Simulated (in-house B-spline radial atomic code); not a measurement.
# No⁶⁺: excited configurations in jj coupling, part 2 of 2

How much energy does it take to promote electrons of No⁶⁺ to other shells? Each configuration is solved by itself and compared with the reference.

Calculated with an in-house B-spline radial atomic code; Dirac-Coulomb Hartree-Fock. How much energy does it take to promote electrons of No⁶⁺ to other shells? Each configuration is solved by itself and compared with the reference. Earlier steps stand in the parts before.

## 5. 1s2 2s2 2p6 3s2 3p6 3d10 4s2 4p6 4d10 4f14 5s2 5p6 5d10 5f-5 5f+5 6s2 6p-1 6p+4 7d-1

Settings of the run:

```ini
Z = 102
electrons = 96.0
configuration = 1s2 2s2 2p6 3s2 3p6 3d10 4s2 4p6 4d10 4f14 5s2 5p6 5d10 5f-5 5f+5 6s2 6p-1 6p+4 7d-1
hamiltonian = dirac
method = hf
spin_polarised = False
nucleus = fermi
rms_radius = 5.8989240695087215
mass_number = 259
atomic_mass = 259.100998364
speed_of_light = 137.035999084
```

Results of the run:

```text
{
  "status": "converged",
  "scf [iteration, energy, orbital gradient]": [
    [1, -36693.7083571, 2.65],
    [2, -36719.7200937, 0.703],
    [3, -36728.7006902, 0.219],
    [4, -36729.3425046, 0.078],
    [5, -36729.4101831, 0.0212],
    [6, -36729.4175954, 0.00754],
    [7, -36729.4185067, 0.00064],
    [8, -36729.4185199, 0.000168],
    [9, -36729.4185205, 5.26e-06],
    [10, -36729.4185205, 6.67e-07]
  ],
  "energy [hartree]": {"total": -36729.4185205, "kinetic": 47935.3264354, "nuclear": -97253.9408831, "coulomb": 13147.7399316, "exact_exchange": -558.544004401},
  "breit [hartree]": {"gaunt": 61.66005, "retardation": -6.403845, "frequency_dependence": -1.658317},
  "qed [hartree]": {"self_energy": 54.00824, "uehling": -16.02632, "wichmann_kroll": 0.9474006},
  "recoil [hartree]": 0.0415393,
  "total_with_corrections [hartree]": -36636.8497688,
  "orbitals [hartree, bohr; first row names the columns]": [
    ["name", "occ", "eps", "<r>"],
    ["1s1/2", 2.0, -5530.4945, 0.01162],
    ["2s1/2", 2.0, -1086.6583, 0.047828],
    ["2p1/2", 2.0, -1051.1835, 0.038106],
    ["2p3/2", 4.0, -812.62076, 0.049762],
    ["3s1/2", 2.0, -289.27767, 0.12524],
    ["3p1/2", 2.0, -272.9712, 0.11694],
    ["3p3/2", 4.0, -216.05633, 0.13768],
    ["3d3/2", 4.0, -191.0054, 0.11817],
    ["3d5/2", 6.0, -180.30464, 0.12408],
    ["4s1/2", 2.0, -82.483433, 0.26986],
    ["4p1/2", 2.0, -74.827483, 0.26672],
    ["4p3/2", 4.0, -59.068184, 0.30486],
    ["4d3/2", 4.0, -47.092176, 0.29826],
    ["4d5/2", 6.0, -44.309015, 0.30922],
    ["4f5/2", 6.0, -28.5475, 0.29144],
    ["4f7/2", 8.0, -27.756663, 0.29671],
    ["5s1/2", 2.0, -22.625985, 0.54882],
    ["5p1/2", 2.0, -19.349432, 0.5652],
    ["5p3/2", 4.0, -15.19747, 0.64118],
    ["5d3/2", 4.0, -10.342125, 0.69514],
    ["5d5/2", 6.0, -9.6422083, 0.72151],
    ["5f5/2", 5.0, -4.1677528, 0.8958],
    ["5f7/2", 5.0, -4.0502764, 0.91733],
    ["6s1/2", 2.0, -6.1181976, 1.1532],
    ["6p1/2", 1.0, -5.0261692, 1.2313],
    ["6p3/2", 4.0, -4.0880174, 1.4188],
    ["7d3/2", 1.0, -1.3715307, 3.5351]
  ],
  "sum_r [bohr^k]": {"-1": 953.8227, "1": 45.82589, "2": 49.57715},
  "energy_minus_base [hartree]": 3.40899723,
  "energy_minus_base_with_corrections [hartree]": 3.39268829
}
```

Wall time 1.7 s (1 thread, shared host).

## 6. 1s2 2s2 2p6 3s2 3p6 3d10 4s2 4p6 4d10 4f-6 4f+7 5s2 5p6 5d10 5f-4 5f+6 5g-1 6s2 6p6

Settings of the run:

```ini
Z = 102
electrons = 96.0
configuration = 1s2 2s2 2p6 3s2 3p6 3d10 4s2 4p6 4d10 4f-6 4f+7 5s2 5p6 5d10 5f-4 5f+6 5g-1 6s2 6p6
hamiltonian = dirac
method = hf
spin_polarised = False
nucleus = fermi
rms_radius = 5.8989240695087215
mass_number = 259
atomic_mass = 259.100998364
speed_of_light = 137.035999084
```

Results of the run:

```text
{
  "status": "converged",
  "scf [iteration, energy, orbital gradient]": [
    [1, -36664.7775035, 2.65],
    [2, -36690.5090224, 0.854],
    [3, -36705.9107774, 0.21],
    [4, -36706.7484512, 0.0673],
    [5, -36706.8116085, 0.0146],
    [6, -36706.8159564, 0.00432],
    [7, -36706.8163211, 0.000651],
    [8, -36706.8163312, 0.000181],
    [9, -36706.8163317, 4.12e-06],
    [10, -36706.8163317, 3.85e-07]
  ],
  "energy [hartree]": {"total": -36706.8163317, "kinetic": 47920.9936921, "nuclear": -97135.4021229, "coulomb": 13062.7291893, "exact_exchange": -555.137090146},
  "breit [hartree]": {"gaunt": 61.68289, "retardation": -6.407503, "frequency_dependence": -1.658991},
  "qed [hartree]": {"self_energy": 54.02108, "uehling": -16.02957, "wichmann_kroll": 0.947605},
  "recoil [hartree]": 0.04154529,
  "total_with_corrections [hartree]": -36614.2192795,
  "orbitals [hartree, bohr; first row names the columns]": [
    ["name", "occ", "eps", "<r>"],
    ["1s1/2", 2.0, -5531.7088, 0.01162],
    ["2s1/2", 2.0, -1087.9877, 0.04783],
    ["2p1/2", 2.0, -1052.4933, 0.038108],
    ["2p3/2", 4.0, -813.95591, 0.049765],
    ["3s1/2", 2.0, -290.69972, 0.12523],
    ["3p1/2", 2.0, -274.40548, 0.11693],
    ["3p3/2", 4.0, -217.45216, 0.13764],
    ["3d3/2", 4.0, -192.43532, 0.11816],
    ["3d5/2", 6.0, -181.68571, 0.12403],
    ["4s1/2", 2.0, -83.619324, 0.26926],
    ["4p1/2", 2.0, -76.000128, 0.26601],
    ["4p3/2", 4.0, -60.077344, 0.30386],
    ["4d3/2", 4.0, -48.170445, 0.29691],
    ["4d5/2", 6.0, -45.259145, 0.30785],
    ["4f5/2", 6.0, -29.670721, 0.28917],
    ["4f7/2", 7.0, -28.856239, 0.29302],
    ["5s1/2", 2.0, -23.16616, 0.54461],
    ["5p1/2", 2.0, -19.86054, 0.55911],
    ["5p3/2", 4.0, -15.62807, 0.63509],
    ["5d3/2", 4.0, -10.659721, 0.68591],
    ["5d5/2", 6.0, -10.027451, 0.71143],
    ["5f5/2", 4.0, -4.4124315, 0.86902],
    ["5f7/2", 6.0, -4.2915803, 0.88931],
    ["5g7/2", 1.0, -1.001693, 3.6977],
    ["6s1/2", 2.0, -6.3145142, 1.1384],
    ["6p1/2", 2.0, -5.0969996, 1.2171],
    ["6p3/2", 4.0, -4.1875119, 1.3967]
  ],
  "sum_r [bohr^k]": {"-1": 952.6606, "1": 46.32046, "2": 51.19378},
  "energy_minus_base [hartree]": 26.011186,
  "energy_minus_base_with_corrections [hartree]": 26.0231776
}
```

Wall time 1.8 s (1 thread, shared host).

## 7. 1s2 2s2 2p6 3s2 3p6 3d10 4s2 4p6 4d10 4f14 5s2 5p6 5d10 5f-6 5f+4 6s2 6p-2 6p+3 10s1

Settings of the run:

```ini
Z = 102
electrons = 96.0
configuration = 1s2 2s2 2p6 3s2 3p6 3d10 4s2 4p6 4d10 4f14 5s2 5p6 5d10 5f-6 5f+4 6s2 6p-2 6p+3 10s1
hamiltonian = dirac
method = hf
spin_polarised = False
nucleus = fermi
rms_radius = 5.8989240695087215
mass_number = 259
atomic_mass = 259.100998364
speed_of_light = 137.035999084
```

Results of the run:

```text
{
  "status": "converged",
  "scf [iteration, energy, orbital gradient]": [
    [1, -36694.3097441, 2.65],
    [2, -36720.4007686, 0.685],
    [3, -36728.9528389, 0.22],
    [4, -36729.5725505, 0.0768],
    [5, -36729.6365836, 0.0218],
    [6, -36729.6440447, 0.00719],
    [7, -36729.6449662, 0.000557],
    [8, -36729.6449755, 0.000149],
    [9, -36729.6449759, 5.7e-06],
    [10, -36729.6449759, 6.56e-07]
  ],
  "energy [hartree]": {"total": -36729.6449759, "kinetic": 47938.6660723, "nuclear": -97246.893077, "coulomb": 13137.7744207, "exact_exchange": -559.19239186},
  "breit [hartree]": {"gaunt": 61.67105, "retardation": -6.403868, "frequency_dependence": -1.656575},
  "qed [hartree]": {"self_energy": 54.00945, "uehling": -16.02747, "wichmann_kroll": 0.9474775},
  "recoil [hartree]": 0.04152472,
  "total_with_corrections [hartree]": -36637.0633847,
  "orbitals [hartree, bohr; first row names the columns]": [
    ["name", "occ", "eps", "<r>"],
    ["1s1/2", 2.0, -5530.5798, 0.01162],
    ["2s1/2", 2.0, -1086.7605, 0.047828],
    ["2p1/2", 2.0, -1051.2904, 0.038106],
    ["2p3/2", 4.0, -812.72161, 0.049762],
    ["3s1/2", 2.0, -289.38335, 0.12524],
    ["3p1/2", 2.0, -273.08931, 0.11694],
    ["3p3/2", 4.0, -216.15642, 0.13768],
    ["3d3/2", 4.0, -191.12421, 0.11817],
    ["3d5/2", 6.0, -180.40165, 0.12408],
    ["4s1/2", 2.0, -82.589777, 0.26987],
    ["4p1/2", 2.0, -74.945694, 0.26668],
    ["4p3/2", 4.0, -59.171185, 0.30488],
    ["4d3/2", 4.0, -47.204969, 0.29829],
    ["4d5/2", 6.0, -44.412678, 0.30921],
    ["4f5/2", 6.0, -28.671786, 0.29114],
    ["4f7/2", 8.0, -27.851833, 0.29675],
    ["5s1/2", 2.0, -22.732334, 0.54893],
    ["5p1/2", 2.0, -19.498587, 0.56479],
    ["5p3/2", 4.0, -15.285241, 0.64227],
    ["5d3/2", 4.0, -10.524663, 0.69729],
    ["5d5/2", 6.0, -9.709617, 0.72143],
    ["5f5/2", 6.0, -4.3132409, 0.89945],
    ["5f7/2", 4.0, -4.1521217, 0.91953],
    ["6s1/2", 2.0, -6.2635761, 1.1521],
    ["6p1/2", 2.0, -5.1317595, 1.2334],
    ["6p3/2", 3.0, -4.231616, 1.42],
    ["10s1/2", 1.0, -0.60771786, 8.6933]
  ],
  "sum_r [bohr^k]": {"-1": 953.7536, "1": 50.82174, "2": 119.1353},
  "energy_minus_base [hartree]": 3.18254189,
  "energy_minus_base_with_corrections [hartree]": 3.17907243
}
```

Run time: 2 s. Hardware: 1 thread, shared host.

## 8. Energies above the reference

This closing draws on all 2 parts.

| net move | configuration | energy above the reference (eV) | with Breit, QED, recoil (eV) | largest <r> (bohr) |
| --- | --- | --- | --- | --- |
| 6p3/2 → 10s | 1s2 2s2 2p6 3s2 3p6 3d10 4s2 4p6 4d10 4f14 5s2 5p6 5d10 5f-6 5f+4 6s2 6p-2 6p+3 10s1 | 86.601 | 86.507 | 8.69 |
| 5f5/2, 6p1/2 → 5f7/2, 7d3/2 | 1s2 2s2 2p6 3s2 3p6 3d10 4s2 4p6 4d10 4f14 5s2 5p6 5d10 5f-5 5f+5 6s2 6p-1 6p+4 7d-1 | 92.764 | 92.320 | 3.54 |
| 5d3/2, 5f5/2 → 5f7/2, 9f7/2 | 1s2 2s2 2p6 3s2 3p6 3d10 4s2 4p6 4d10 4f14 5s2 5p6 5d-3 5d+6 5f-5 5f+5 6s2 6p6 9f+1 | 257.35 | 257.01 | 10.2 |
| 4f7/2, 2×5f5/2 → 2×5f7/2, 5g7/2 | 1s2 2s2 2p6 3s2 3p6 3d10 4s2 4p6 4d10 4f-6 4f+7 5s2 5p6 5d10 5f-4 5f+6 5g-1 6s2 6p6 | 707.80 | 708.13 | 3.70 |
| 4f5/2, 4×5f5/2 → 4×5f7/2, 8f5/2 | 1s2 2s2 2p6 3s2 3p6 3d10 4s2 4p6 4d10 4f-5 4f+8 5s2 5p6 5d10 5f-2 5f+8 6s2 6p6 8f-1 | 740.93 | 740.72 | 7.33 |
| 4f5/2, 4×5f5/2 → 4×5f7/2, 8g9/2 | 1s2 2s2 2p6 3s2 3p6 3d10 4s2 4p6 4d10 4f-5 4f+8 5s2 5p6 5d10 5f-2 5f+8 6s2 6p6 8g+1 | 747.65 | 747.44 | 11.6 |

The lowest of them is 6p3/2 → 10s at 86.601 eV and the highest 4f5/2, 4×5f5/2 → 4×5f7/2, 8g9/2 at 747.65 eV. Koopmans' estimate of the ionisation threshold is 100.02 eV; 4 configurations exceed it by over 2 % and could autoionise. Two partly filled shells share a symmetry and can mix in the average, which may lower the energy, for: 5d3/2, 5f5/2 → 5f7/2, 9f7/2; 4f7/2, 2×5f5/2 → 2×5f7/2, 5g7/2; 4f5/2, 4×5f5/2 → 4×5f7/2, 8f5/2; 4f5/2, 4×5f5/2 → 4×5f7/2, 8g9/2. These are averages over configurations, without correlation, not spectroscopic levels.
